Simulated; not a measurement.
**LiFeAs (P4/nmm): equation of state**

One table from this session's results is given with a row withheld; the runs are named, their logs left out.

Computed with an electronic-structure code (DFT r²SCAN, scalar-relativistic, plane waves, PAW, unless a step's input says otherwise).

## The structure to begin with

The structure is tetragonal, space group P4/nmm (No. 129). The conventional cell has a = 3.685 Å, b = 3.685 Å, c = 6.588 Å, α = 90.00°, β = 90.00°, γ = 90.00°. Around Li (site symmetry 4mm) lie 5 As at 2.66 to 2.68 Å and 4 Fe at 2.93 Å. Fe (site symmetry -4m2) has 4 As at 2.47 Å and 4 Fe at 2.61 Å as nearest neighbours. As (site symmetry 4mm) has 4 Fe at 2.47 Å and 5 Li at 2.66 to 2.68 Å as nearest neighbours.

As a file:

```xyz
6
Lattice="3.6849 0.0000 0.0000 0.0000 3.6849 0.0000 0.0000 0.0000 6.5884" Properties=species:S:1:pos:R:3 pbc="T T T"
Li    1.8425    0.0000    4.3096
Li    0.0000    1.8425    2.2788
Fe    0.0000    0.0000    0.0000
Fe    1.8425    1.8425    0.0000
As    1.8425    0.0000    1.6465
As    0.0000    1.8425    4.9419
```

An earlier run at r²SCAN left this cell at 14.910 Å³/atom and -0.02 GPa (10×10×8 mesh).

Volume factors to run: 0.980, 1.020, 0.960, 1.040.

The first run:

Input file input.yaml:

```yaml
crystal:
  lattice:
    - [3.6601716804, 0.0, 0.0]
    - [0.0, 3.6601716804, 0.0]
    - [0.0, 0.0, 6.5441791243]
  atoms:
    - { symbol: Li, position: [0.5, 0.0, 0.6541237899] }
    - { symbol: Li, position: [0.0, 0.5, 0.3458762101] }
    - { symbol: Fe, position: [0.0, 0.0, 0.0], spin: 3.04 }
    - { symbol: Fe, position: [0.5, 0.5, 0.0], spin: 3.04 }
    - { symbol: As, position: [0.5, 0.0, 0.2499148811] }
    - { symbol: As, position: [0.0, 0.5, 0.7500851189] }
basis:
  ecutwfc: 500
  ecutrho_ratio: 4
kpoints:
  mp_grid: { grid: [10, 10, 8] }
hamiltonian:
  xc: r2scan
scf:
  occupations: { method: gaussian, width: 0.05 }
output:
  forces: true
  stress: true
  eigenvalues: true
  populations: true
magnetization:
  spin_polarized: true
relax:
  f_tol: 0.01
  max_steps: 40
  cell: { stress_tol: 0.1, fix: [volume] }
```

Command:

```
$ dft run input.yaml --threads 4 --pin off --max-ram 10240MiB --backend cpu --events-out ev --progress --plain --runs-dir out
```

Among the steps run: Scaling the volume by 0.980; Scaling the volume by 1.020; Volume × 0.960; At 1.040 of the relaxed volume.

One table of the session follows, with a row left open; its other results are not shown here.

```
volume (Å³/atom)  energy (meV/atom)  pressure (GPa)  moment of atom 3 (μB)
          14.314               3.92            2.32                   2.65
          14.612               0.93            1.03                   2.70
          14.910               0.00           -0.02                   2.76
          15.208                  ?               ?                      ?
          15.507               3.76           -1.97                   2.84
```

Q: Estimate the row for volume (Å³/atom) = 15.208 from the others.

Worked estimate for «energy (meV/atom)». A straight line through the neighbours (14.910, 0.00) and (15.507, 3.76) gives 0.00 + (3.76 − 0.00) × (15.208 − 14.910) / (15.507 − 14.910) = 1.88; a parabola fitted to 3 rows on both sides gives 0.94.

The run gave: energy (meV/atom): 0.94; pressure (GPa): -1.03; moment of atom 3 (μB): 2.81. In «energy (meV/atom)» the line misses by +0.94 and the parabola by 0.00.

volume (Å³/atom), energy (meV/atom) and a bar:
```
    14.31        3.9 ##############################
    14.61        0.9 #######
    14.91        0.0 
    15.21        0.9 #######
    15.51        3.8 #############################
```

Caveats from the session: Warnings in the runs' records: stability check not made.

Timing: 5 of the runs behind this (inputs of 6 atoms) took 69 s to 1.8 min of wall time each (median 92 s), on 4 threads of Intel Xeon 6975P-C (Granite Rapids). The hosts were shared with other jobs. The program was a development build.
